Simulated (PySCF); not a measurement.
# C5H8Si: core binding energies at several levels of theory, part 2 of 4

PySCF 2.14.0. Atoms count from 0. The steps go on from the part before.

## Step 5: X-ray photoelectron lines: PBE0, X2C

Job settings and geometry (Å):

```
{"job": {"kind": "xps", "xc": "PBE0"}, "charge": 0, "multiplicity": 1}
C      3.291955     0.743588     0.351036
C      2.196565     0.419330    -0.071056
Si     0.525386    -0.061185    -0.656452
C     -0.964139     1.015070    -0.206858
C     -1.706245    -0.312012     0.112179
C     -0.507700    -1.264990     0.374120
H      4.261160     1.028655     0.720735
H      0.616237    -0.410286    -2.105432
H     -0.757561     1.588613     0.711023
H     -1.437393     1.684064    -0.938695
H     -2.432491    -0.246691     0.939292
H     -2.265295    -0.649931    -0.775838
H     -0.636904    -2.316878     0.084263
H     -0.192241    -1.228252     1.429304
```

Level: delta-SCF UKS PBE0, pcX-2 on the ionised atom, pcseg-1 elsewhere, spin-free X2C.

Standard output:

```text
ground state, core basis on atom 0 (C), 159 functions
  cycle   1  E = -484.93990461  |g| = 4.39e-01
  cycle   2  E = -484.92729998  |g| = 4.84e-01
  cycle   3  E = -484.98914216  |g| = 9.98e-02
  cycle   4  E = -484.99106140  |g| = 5.16e-02
  cycle   5  E = -484.99169760  |g| = 1.42e-02
  cycle   6  E = -484.99174979  |g| = 2.14e-03
  cycle   7  E = -484.99175094  |g| = 3.59e-04
  E(ground) = -484.99159498 Eh
hole in C 1s of atom 0
  cycle   1  E = -473.75907562  |g| = 1.51e+00
  cycle   2  E = -471.54590152  |g| = 2.33e+00
  cycle   3  E = -474.10315654  |g| = 5.96e-01
  cycle   4  E = -474.22746868  |g| = 4.58e-01
  cycle   5  E = -474.32138935  |g| = 1.70e-01
  cycle   6  E = -474.33393430  |g| = 3.71e-02
  cycle   7  E = -474.33479030  |g| = 1.01e-02
  cycle   8  E = -474.33493592  |g| = 5.59e-03
  cycle   9  E = -474.33499989  |g| = 3.34e-03
  cycle  10  E = -474.33505482  |g| = 1.27e-03
  cycle  11  E = -474.33505698  |g| = 3.16e-04
  E(ion) = -474.33488491 Eh   <S^2> = 0.8043   hole on atom = 1.000   binding energy = 289.984 eV
ground state, core basis on atom 1 (C), 159 functions
  cycle   1  E = -484.99261999  |g| = 6.18e-02
  cycle   2  E = -484.99201615  |g| = 5.40e-02
  cycle   3  E = -484.99222386  |g| = 4.59e-02
  cycle   4  E = -484.99276777  |g| = 8.39e-04
  cycle   5  E = -484.99276769  |g| = 1.62e-04
  E(ground) = -484.99259076 Eh
hole in C 1s of atom 1
  cycle   1  E = -473.77507189  |g| = 1.51e+00
  cycle   2  E = -472.91138466  |g| = 1.89e+00
  cycle   3  E = -474.18111166  |g| = 5.96e-01
  cycle   4  E = -474.30472734  |g| = 2.68e-01
  cycle   5  E = -474.34069856  |g| = 6.10e-02
  cycle   6  E = -474.34290359  |g| = 2.43e-02
  cycle   7  E = -474.34332201  |g| = 7.20e-03
  cycle   8  E = -474.34348502  |g| = 4.63e-03
  cycle   9  E = -474.34359396  |g| = 2.15e-03
  cycle  10  E = -474.34361240  |g| = 6.98e-04
  cycle  11  E = -474.34361269  |g| = 2.13e-04
  E(ion) = -474.34340339 Eh   <S^2> = 0.8086   hole on atom = 1.000   binding energy = 289.779 eV
ground state, core basis on atom 2 (Si), 170 functions
  cycle   1  E = -485.05777384  |g| = 2.09e-01
  cycle   2  E = -485.05781834  |g| = 3.36e-02
  cycle   3  E = -485.05776244  |g| = 3.22e-02
  cycle   4  E = -485.05794929  |g| = 1.39e-02
  cycle   5  E = -485.05799689  |g| = 1.92e-03
  cycle   6  E = -485.05799887  |g| = 3.34e-04
  E(ground) = -485.05797736 Eh
hole in Si 1s of atom 2
  cycle   1  E = -416.19943068  |g| = 4.39e+00
  cycle   2  E = -416.40605479  |g| = 2.00e+00
  cycle   3  E = -416.71820599  |g| = 1.00e+00
  cycle   4  E = -417.12508804  |g| = 5.43e-01
  cycle   5  E = -417.27289665  |g| = 1.42e-01
  cycle   6  E = -417.28313305  |g| = 1.88e-02
  cycle   7  E = -417.28331580  |g| = 5.77e-03
  cycle   8  E = -417.28333637  |g| = 9.73e-04
  cycle   9  E = -417.28333675  |g| = 3.53e-04
  E(ion) = -417.28327849 Eh   <S^2> = 0.7520   hole on atom = 1.000   binding energy = 1844.243 eV
hole in Si 2p of atom 2
  cycle   1  E = -480.81069718  |g| = 1.23e+00
  cycle   2  E = -480.65641682  |g| = 1.10e+00
  cycle   3  E = -480.99806077  |g| = 5.21e-01
  cycle   4  E = -481.13169579  |g| = 1.66e-01
  cycle   5  E = -481.14448637  |g| = 4.45e-02
  cycle   6  E = -481.14550874  |g| = 8.38e-03
  cycle   7  E = -481.14555411  |g| = 1.35e-03
  cycle   8  E = -481.14555526  |g| = 8.18e-04
  cycle   9  E = -481.14555580  |g| = 2.91e-04
  E(ion) = -481.14549351 Eh   <S^2> = 0.7522   hole on atom = 1.002   binding energy = 106.464 eV
  2p3/2 = 106.239 eV   2p1/2 = 106.855 eV
ground state, core basis on atom 3 (C), 159 functions
  cycle   1  E = -484.99026540  |g| = 5.88e-02
  cycle   2  E = -484.99025431  |g| = 1.72e-02
  cycle   3  E = -484.99024843  |g| = 1.80e-02
  cycle   4  E = -484.99032919  |g| = 3.34e-03
  cycle   5  E = -484.99033355  |g| = 8.67e-04
  cycle   6  E = -484.99033299  |g| = 7.61e-05
  E(ground) = -484.99019764 Eh
hole in C 1s of atom 3
  cycle   1  E = -473.78032113  |g| = 1.52e+00
  cycle   2  E = -473.29001249  |g| = 1.70e+00
  cycle   3  E = -474.31710888  |g| = 2.85e-01
  cycle   4  E = -474.33058656  |g| = 2.09e-01
  cycle   5  E = -474.35294297  |g| = 5.34e-02
  cycle   6  E = -474.35434365  |g| = 1.14e-02
  cycle   7  E = -474.35441831  |g| = 2.46e-03
  cycle   8  E = -474.35442428  |g| = 1.30e-03
  cycle   9  E = -474.35442638  |g| = 6.25e-04
  cycle  10  E = -474.35442654  |g| = 1.45e-04
  E(ion) = -474.35432661 Eh   <S^2> = 0.7643   hole on atom = 1.000   binding energy = 289.417 eV
ground state, core basis on atom 4 (C), 159 functions
  cycle   1  E = -484.99046588  |g| = 5.93e-02
  cycle   2  E = -484.99044552  |g| = 1.92e-02
  cycle   3  E = -484.99045162  |g| = 1.84e-02
  cycle   4  E = -484.99053087  |g| = 3.68e-03
  cycle   5  E = -484.99053474  |g| = 4.45e-04
  E(ground) = -484.99042480 Eh
hole in C 1s of atom 4
  cycle   1  E = -473.76053047  |g| = 1.52e+00
  cycle   2  E = -473.24068400  |g| = 1.73e+00
  cycle   3  E = -474.29324920  |g| = 2.74e-01
  cycle   4  E = -474.32167138  |g| = 8.47e-02
  cycle   5  E = -474.32305497  |g| = 6.79e-02
  cycle   6  E = -474.32545901  |g| = 8.04e-03
  cycle   7  E = -474.32549900  |g| = 2.56e-03
  cycle   8  E = -474.32550568  |g| = 9.78e-04
  cycle   9  E = -474.32550704  |g| = 3.30e-04
  E(ion) = -474.32539681 Eh   <S^2> = 0.7647   hole on atom = 1.000   binding energy = 290.210 eV
```

It took 47 s on 1 thread of Arm Neoverse V2, shared host; peak memory 0.67 GiB.

Binding energies by hole, beside the orbital energy of the ground state; the difference holds orbital relaxation and, for a density functional, its self-interaction error:

| hole | stands for | environment | ΔSCF (eV; 2p as the shell's mean) | −ε (eV) | ⟨S²⟩ |
| --- | --- | --- | --- | --- | --- |
| C1s on C0 | C0 | terminal alkyne carbon | 289.98 | 278.7 | 0.804 |
| C1s on C1 | C1 | alkyne carbon | 289.78 | 278.3 | 0.809 |
| Si1s on Si2 | Si2 | silicon bonded to 3 C, H, in a 4-membered ring | 1844.24 | 1806.7 | 0.752 |
| Si2p on Si2 | Si2 | silicon bonded to 3 C, H, in a 4-membered ring | 106.44 | 99.6 | 0.752 |
| C1s on C3 | C3, C5 | sp3 CH2 bonded to Si | 289.42 | 278.1 | 0.764 |
| C1s on C4 | C4 | sp3 CH2 in a ring | 290.21 | 278.6 | 0.765 |

Each hole run stands for the others of its class of like atoms.

With the spin-orbit splitting: Si2 2p3/2 106.24, 2p1/2 106.85 eV. The table gives each 2p level as the mean over the whole 2p shell (two parts 2p3/2, one part 2p1/2), which differs a little from the single hole in the log.

## Step 6: X-ray photoelectron lines: PBE, X2C

The job, as its differences from that of step 5:

```diff
@@ -1,2 +1,2 @@
-{"job": {"kind": "xps", "xc": "PBE0"}, "charge": 0, "multiplicity": 1}
+{"job": {"kind": "xps", "xc": "PBE"}, "charge": 0, "multiplicity": 1}
 C      3.291955     0.743588     0.351036
```

With the program's defaults for keys left out, this is: delta-SCF UKS PBE, pcX-2 on the ionised atom, pcseg-1 elsewhere, spin-free X2C.

Standard output:

```text
ground state, core basis on atom 0 (C), 159 functions
  cycle   1  E = -484.83242731  |g| = 6.27e-01
  cycle   2  E = -484.65096741  |g| = 1.00e+00
  cycle   3  E = -484.92895184  |g| = 2.21e-01
  cycle   4  E = -484.93933682  |g| = 1.10e-01
  cycle   5  E = -484.94221384  |g| = 3.59e-02
  cycle   6  E = -484.94256542  |g| = 5.56e-03
  cycle   7  E = -484.94257608  |g| = 1.35e-03
  cycle   8  E = -484.94257602  |g| = 2.34e-04
  E(ground) = -484.94231984 Eh
hole in C 1s of atom 0
  cycle   1  E = -473.72600075  |g| = 1.52e+00
  cycle   2  E = -469.04032411  |g| = 2.88e+00
  cycle   3  E = -473.68641812  |g| = 9.77e-01
  cycle   4  E = -473.90665210  |g| = 9.10e-01
  cycle   5  E = -474.20764499  |g| = 4.18e-01
  cycle   6  E = -474.29856346  |g| = 9.72e-02
  cycle   7  E = -474.30356797  |g| = 2.76e-02
  cycle   8  E = -474.30394655  |g| = 1.16e-02
  cycle   9  E = -474.30404410  |g| = 1.97e-03
  cycle  10  E = -474.30404701  |g| = 1.31e-03
  cycle  11  E = -474.30405011  |g| = 6.54e-04
  cycle  12  E = -474.30405136  |g| = 1.76e-04
  E(ion) = -474.30377754 Eh   <S^2> = 0.7825   hole on atom = 1.000   binding energy = 289.489 eV
ground state, core basis on atom 1 (C), 159 functions
  cycle   1  E = -484.94303777  |g| = 7.74e-02
  cycle   2  E = -484.94051029  |g| = 1.03e-01
  cycle   3  E = -484.94143459  |g| = 8.34e-02
  cycle   4  E = -484.94326144  |g| = 6.82e-03
  cycle   5  E = -484.94327512  |g| = 8.61e-04
  cycle   6  E = -484.94327607  |g| = 3.74e-04
  E(ground) = -484.94299584 Eh
hole in C 1s of atom 1
  cycle   1  E = -473.73996300  |g| = 1.52e+00
  cycle   2  E = -468.05151153  |g| = 3.00e+00
  cycle   3  E = -473.44311459  |g| = 1.09e+00
  cycle   4  E = -473.98413789  |g| = 8.40e-01
  cycle   5  E = -474.24298994  |g| = 3.67e-01
  cycle   6  E = -474.29248166  |g| = 1.67e-01
  cycle   7  E = -474.31010330  |g| = 2.79e-02
  cycle   8  E = -474.31050564  |g| = 9.91e-03
  cycle   9  E = -474.31057903  |g| = 2.92e-03
  cycle  10  E = -474.31058721  |g| = 1.68e-03
  cycle  11  E = -474.31059210  |g| = 9.26e-04
  cycle  12  E = -474.31059304  |g| = 2.00e-04
  E(ion) = -474.31027516 Eh   <S^2> = 0.7827   hole on atom = 1.000   binding energy = 289.331 eV
ground state, core basis on atom 2 (Si), 170 functions
  cycle   1  E = -485.00911590  |g| = 2.68e-01
  cycle   2  E = -485.00902149  |g| = 5.26e-02
  cycle   3  E = -485.00861873  |g| = 5.97e-02
  cycle   4  E = -485.00913648  |g| = 3.37e-02
  cycle   5  E = -485.00941447  |g| = 7.74e-03
  cycle   6  E = -485.00943181  |g| = 1.45e-03
  cycle   7  E = -485.00943206  |g| = 1.52e-04
  E(ground) = -485.00938126 Eh
hole in Si 1s of atom 2
  cycle   1  E = -416.18491677  |g| = 4.42e+00
  cycle   2  E = -415.54330312  |g| = 2.57e+00
  cycle   3  E = -415.65315292  |g| = 1.61e+00
  cycle   4  E = -416.83078518  |g| = 8.90e-01
  cycle   5  E = -417.19846631  |g| = 3.83e-01
  cycle   6  E = -417.27593036  |g| = 5.65e-02
  cycle   7  E = -417.27746009  |g| = 2.26e-02
  cycle   8  E = -417.27774984  |g| = 8.58e-03
  cycle   9  E = -417.27779079  |g| = 3.13e-03
  cycle  10  E = -417.27779418  |g| = 1.04e-03
  cycle  11  E = -417.27779525  |g| = 3.15e-04
  E(ion) = -417.27770208 Eh   <S^2> = 0.7515   hole on atom = 1.000   binding energy = 1843.073 eV
hole in Si 2p of atom 2
  cycle   1  E = -480.77212459  |g| = 1.24e+00
  cycle   2  E = -480.05976942  |g| = 1.55e+00
  cycle   3  E = -480.69208986  |g| = 8.58e-01
  cycle   4  E = -481.05282972  |g| = 3.34e-01
  cycle   5  E = -481.10288238  |g| = 1.12e-01
  cycle   6  E = -481.10921808  |g| = 2.95e-02
  cycle   7  E = -481.10976069  |g| = 8.17e-03
  cycle   8  E = -481.10979867  |g| = 3.07e-03
  cycle   9  E = -481.10980333  |g| = 5.17e-04
  cycle  10  E = -481.10980381  |g| = 9.66e-05
  E(ion) = -481.10970558 Eh   <S^2> = 0.7514   hole on atom = 1.002   binding energy = 106.116 eV
  2p3/2 = 105.886 eV   2p1/2 = 106.510 eV
ground state, core basis on atom 3 (C), 159 functions
  cycle   1  E = -484.94062963  |g| = 7.38e-02
  cycle   2  E = -484.94050054  |g| = 3.01e-02
  cycle   3  E = -484.94034311  |g| = 3.87e-02
  cycle   4  E = -484.94069356  |g| = 1.47e-02
  cycle   5  E = -484.94074712  |g| = 3.11e-03
  cycle   6  E = -484.94074876  |g| = 3.01e-04
  E(ground) = -484.94052568 Eh
hole in C 1s of atom 3
  cycle   1  E = -473.74179866  |g| = 1.53e+00
  cycle   2  E = -472.44323561  |g| = 2.19e+00
  cycle   3  E = -474.19980151  |g| = 4.74e-01
  cycle   4  E = -474.09130597  |g| = 6.07e-01
  cycle   5  E = -474.30512241  |g| = 1.51e-01
  cycle   6  E = -474.31641169  |g| = 3.99e-02
  cycle   7  E = -474.31732305  |g| = 8.46e-03
  cycle   8  E = -474.31735366  |g| = 3.06e-03
  cycle   9  E = -474.31735725  |g| = 8.99e-04
  cycle  10  E = -474.31735894  |g| = 1.82e-04
  E(ion) = -474.31719683 Eh   <S^2> = 0.7615   hole on atom = 1.000   binding energy = 289.076 eV
ground state, core basis on atom 4 (C), 159 functions
  cycle   1  E = -484.94067793  |g| = 7.34e-02
  cycle   2  E = -484.94055206  |g| = 2.93e-02
  cycle   3  E = -484.94037189  |g| = 3.90e-02
  cycle   4  E = -484.94069560  |g| = 1.51e-02
  cycle   5  E = -484.94075622  |g| = 1.16e-03
  cycle   6  E = -484.94075771  |g| = 3.76e-04
  E(ground) = -484.94057379 Eh
hole in C 1s of atom 4
  cycle   1  E = -473.72243875  |g| = 1.53e+00
  cycle   2  E = -471.07014963  |g| = 2.70e+00
  cycle   3  E = -474.09322329  |g| = 5.30e-01
  cycle   4  E = -474.12214194  |g| = 5.09e-01
  cycle   5  E = -474.23831679  |g| = 3.00e-01
  cycle   6  E = -474.28113890  |g| = 1.20e-01
  cycle   7  E = -474.28825767  |g| = 1.88e-02
  cycle   8  E = -474.28841951  |g| = 7.48e-03
  cycle   9  E = -474.28845171  |g| = 1.41e-03
  cycle  10  E = -474.28845171  |g| = 5.91e-04
  cycle  11  E = -474.28845373  |g| = 1.94e-04
  E(ion) = -474.28827232 Eh   <S^2> = 0.7618   hole on atom = 1.000   binding energy = 289.864 eV
```

Run time: 25 s. Hardware: 1 thread of Arm Neoverse V2, shared host; peak memory 0.61 GiB.

The holes in one table. −ε is the ground-state orbital energy:

| hole | stands for | environment | ΔSCF (eV; 2p as the shell's mean) | −ε (eV) | ⟨S²⟩ |
| --- | --- | --- | --- | --- | --- |
| C1s on C0 | C0 | terminal alkyne carbon | 289.49 | 269.3 | 0.783 |
| C1s on C1 | C1 | alkyne carbon | 289.33 | 269.0 | 0.783 |
| Si1s on Si2 | Si2 | silicon bonded to 3 C, H, in a 4-membered ring | 1843.07 | 1783.5 | 0.751 |
| Si2p on Si2 | Si2 | silicon bonded to 3 C, H, in a 4-membered ring | 106.09 | 94.0 | 0.751 |
| C1s on C3 | C3, C5 | sp3 CH2 bonded to Si | 289.08 | 268.9 | 0.762 |
| C1s on C4 | C4 | sp3 CH2 in a ring | 289.86 | 269.4 | 0.762 |

Each hole run stands for the others of its class of like atoms.

With the spin-orbit splitting: Si2 2p3/2 105.89, 2p1/2 106.51 eV. The table gives each 2p level as the mean over the whole 2p shell (two parts 2p3/2, one part 2p1/2), which differs a little from the single hole in the log.

## Step 7: Core holes by ΔSCF: HF, X2C

The job, as its differences from that of step 6:

```diff
@@ -1,2 +1,2 @@
-{"job": {"kind": "xps", "xc": "PBE"}, "charge": 0, "multiplicity": 1}
+{"job": {"kind": "xps", "xc": "HF"}, "charge": 0, "multiplicity": 1}
 C      3.291955     0.743588     0.351036
```

Method: delta-SCF UKS HF, pcX-2 on the ionised atom, pcseg-1 elsewhere, spin-free X2C.

Standard output:

```text
ground state, core basis on atom 0 (C), 159 functions
  cycle   1  E = -483.35976099  |g| = 3.99e-01
  cycle   2  E = -483.42172197  |g| = 1.22e-01
  cycle   3  E = -483.42674859  |g| = 5.75e-02
  cycle   4  E = -483.42771157  |g| = 1.09e-02
  cycle   5  E = -483.42774428  |g| = 4.12e-03
  cycle   6  E = -483.42774952  |g| = 8.67e-04
  cycle   7  E = -483.42774984  |g| = 2.13e-04
  E(ground) = -483.42774984 Eh
hole in C 1s of atom 0
  cycle   1  E = -472.17622403  |g| = 1.49e+00
  cycle   2  E = -472.41353422  |g| = 9.76e-01
  cycle   3  E = -472.72999019  |g| = 2.09e-01
  cycle   4  E = -472.74947058  |g| = 5.65e-02
  cycle   5  E = -472.75199621  |g| = 2.80e-02
  cycle   6  E = -472.75428370  |g| = 2.54e-02
  cycle   7  E = -472.75697099  |g| = 2.33e-02
  cycle   8  E = -472.76297050  |g| = 1.67e-02
  cycle   9  E = -472.76432874  |g| = 2.85e-03
  cycle  10  E = -472.76430104  |g| = 3.15e-03
  cycle  11  E = -472.76434033  |g| = 1.28e-03
  cycle  12  E = -472.76434493  |g| = 4.76e-04
  E(ion) = -472.76434493 Eh   <S^2> = 1.2168   hole on atom = 1.000   binding energy = 290.166 eV
ground state, core basis on atom 1 (C), 159 functions
  cycle   1  E = -483.42956026  |g| = 2.76e-02
  cycle   2  E = -483.42963757  |g| = 9.11e-03
  cycle   3  E = -483.42965210  |g| = 5.77e-03
  cycle   4  E = -483.42966007  |g| = 3.51e-04
  E(ground) = -483.42966007 Eh
hole in C 1s of atom 1
  cycle   1  E = -472.20200952  |g| = 1.49e+00
  cycle   2  E = -472.41323626  |g| = 9.89e-01
  cycle   3  E = -472.74388044  |g| = 2.30e-01
  cycle   4  E = -472.76658352  |g| = 5.04e-02
  cycle   5  E = -472.76880249  |g| = 2.69e-02
  cycle   6  E = -472.77103690  |g| = 2.51e-02
  cycle   7  E = -472.77434653  |g| = 2.32e-02
  cycle   8  E = -472.78117016  |g| = 1.59e-02
  cycle   9  E = -472.78205556  |g| = 3.79e-03
  cycle  10  E = -472.78197804  |g| = 4.55e-03
  cycle  11  E = -472.78206655  |g| = 1.68e-03
  cycle  12  E = -472.78207050  |g| = 1.13e-03
  cycle  13  E = -472.78207477  |g| = 5.61e-04
  cycle  14  E = -472.78207609  |g| = 2.00e-04
  E(ion) = -472.78207609 Eh   <S^2> = 1.2507   hole on atom = 1.000   binding energy = 289.736 eV
ground state, core basis on atom 2 (Si), 170 functions
  cycle   1  E = -483.49597234  |g| = 7.41e-02
  cycle   2  E = -483.49621991  |g| = 8.63e-03
  cycle   3  E = -483.49623509  |g| = 3.64e-03
  cycle   4  E = -483.49623841  |g| = 1.14e-03
  cycle   5  E = -483.49623888  |g| = 4.47e-04
  E(ground) = -483.49623888 Eh
hole in Si 1s of atom 2
  cycle   1  E = -414.55086132  |g| = 4.32e+00
  cycle   2  E = -415.46413292  |g| = 1.04e+00
  cycle   3  E = -415.59285708  |g| = 1.81e-01
  cycle   4  E = -415.60485776  |g| = 8.67e-02
  cycle   5  E = -415.60873894  |g| = 1.21e-02
  cycle   6  E = -415.60884445  |g| = 4.23e-03
  cycle   7  E = -415.60887655  |g| = 2.13e-03
  cycle   8  E = -415.60888920  |g| = 1.40e-03
  cycle   9  E = -415.60889699  |g| = 9.49e-04
  cycle  10  E = -415.60890134  |g| = 7.52e-04
  cycle  11  E = -415.60890379  |g| = 7.11e-04
  cycle  12  E = -415.60890669  |g| = 6.83e-04
  cycle  13  E = -415.60891721  |g| = 5.95e-04
  cycle  14  E = -415.60893105  |g| = 4.49e-04
  E(ion) = -415.60893105 Eh   <S^2> = 0.7586   hole on atom = 1.000   binding energy = 1847.308 eV
hole in Si 2p of atom 2
  cycle   1  E = -479.26287548  |g| = 1.22e+00
  cycle   2  E = -479.52611208  |g| = 4.66e-01
  cycle   3  E = -479.58480899  |g| = 1.06e-01
  cycle   4  E = -479.58993401  |g| = 3.58e-02
  cycle   5  E = -479.59069444  |g| = 8.52e-03
  cycle   6  E = -479.59077566  |g| = 4.01e-03
  cycle   7  E = -479.59081100  |g| = 2.19e-03
  cycle   8  E = -479.59082514  |g| = 1.69e-03
  cycle   9  E = -479.59083749  |g| = 1.48e-03
  cycle  10  E = -479.59084882  |g| = 1.40e-03
  cycle  11  E = -479.59086459  |g| = 1.33e-03
  cycle  12  E = -479.59090545  |g| = 1.16e-03
  cycle  13  E = -479.59095599  |g| = 8.83e-04
  cycle  14  E = -479.59099019  |g| = 3.98e-04
  cycle  15  E = -479.59099406  |g| = 1.25e-04
  E(ion) = -479.59099406 Eh   <S^2> = 0.7882   hole on atom = 1.002   binding energy = 106.267 eV
  2p3/2 = 106.054 eV   2p1/2 = 106.648 eV
ground state, core basis on atom 3 (C), 159 functions
  cycle   1  E = -483.42779262  |g| = 2.96e-02
  cycle   2  E = -483.42792407  |g| = 5.58e-03
  cycle   3  E = -483.42793316  |g| = 2.60e-03
  cycle   4  E = -483.42793523  |g| = 5.88e-04
  cycle   5  E = -483.42793540  |g| = 2.65e-04
  E(ground) = -483.42793540 Eh
hole in C 1s of atom 3
  cycle   1  E = -472.21375942  |g| = 1.50e+00
  cycle   2  E = -472.55430371  |g| = 8.22e-01
  cycle   3  E = -472.78095683  |g| = 1.08e-01
  cycle   4  E = -472.78618832  |g| = 2.37e-02
  cycle   5  E = -472.78677666  |g| = 1.62e-02
  cycle   6  E = -472.78714521  |g| = 9.69e-03
  cycle   7  E = -472.78736248  |g| = 3.89e-03
  cycle   8  E = -472.78739352  |g| = 1.34e-03
  cycle   9  E = -472.78739719  |g| = 5.23e-04
  cycle  10  E = -472.78739785  |g| = 3.72e-04
  E(ion) = -472.78739785 Eh   <S^2> = 0.7891   hole on atom = 1.000   binding energy = 289.544 eV
ground state, core basis on atom 4 (C), 159 functions
  cycle   1  E = -483.42844660  |g| = 2.85e-02
  cycle   2  E = -483.42855029  |g| = 5.34e-03
  cycle   3  E = -483.42855761  |g| = 2.34e-03
  cycle   4  E = -483.42855911  |g| = 3.89e-04
  E(ground) = -483.42855911 Eh
hole in C 1s of atom 4
  cycle   1  E = -472.19050416  |g| = 1.50e+00
  cycle   2  E = -472.51964808  |g| = 8.32e-01
  cycle   3  E = -472.75053084  |g| = 1.15e-01
  cycle   4  E = -472.75647521  |g| = 2.31e-02
  cycle   5  E = -472.75719779  |g| = 1.46e-02
  cycle   6  E = -472.75766446  |g| = 8.47e-03
  cycle   7  E = -472.75781612  |g| = 3.72e-03
  cycle   8  E = -472.75784529  |g| = 1.20e-03
  cycle   9  E = -472.75784732  |g| = 3.96e-04
  E(ion) = -472.75784732 Eh   <S^2> = 0.7938   hole on atom = 1.000   binding energy = 290.365 eV
```

It took 32 s on 1 thread of Arm Neoverse V2, shared host; peak memory 0.6 GiB.

The holes in one table. −ε is the ground-state orbital energy:

| hole | stands for | environment | ΔSCF (eV; 2p as the shell's mean) | −ε (eV) | ⟨S²⟩ |
| --- | --- | --- | --- | --- | --- |
| C1s on C0 | C0 | terminal alkyne carbon | 290.17 (doubtful) | 306.2 | 1.217 |
| C1s on C1 | C1 | alkyne carbon | 289.74 (doubtful) | 305.5 | 1.251 |
| Si1s on Si2 | Si2 | silicon bonded to 3 C, H, in a 4-membered ring | 1847.31 | 1876.1 | 0.759 |
| Si2p on Si2 | Si2 | silicon bonded to 3 C, H, in a 4-membered ring | 106.25 | 115.2 | 0.788 |
| C1s on C3 | C3, C5 | sp3 CH2 bonded to Si | 289.54 | 305.2 | 0.789 |
| C1s on C4 | C4 | sp3 CH2 in a ring | 290.36 | 305.8 | 0.794 |

Each hole run stands for the others of its class of like atoms.

Doubtful: the ion did not converge, its hole moved, or its ⟨S²⟩ is well above 0.75.

With the spin-orbit splitting: Si2 2p3/2 106.05, 2p1/2 106.65 eV. The table gives each 2p level as the mean over the whole 2p shell (two parts 2p3/2, one part 2p1/2), which differs a little from the single hole in the log.

(Continued in part 3 of 4.)
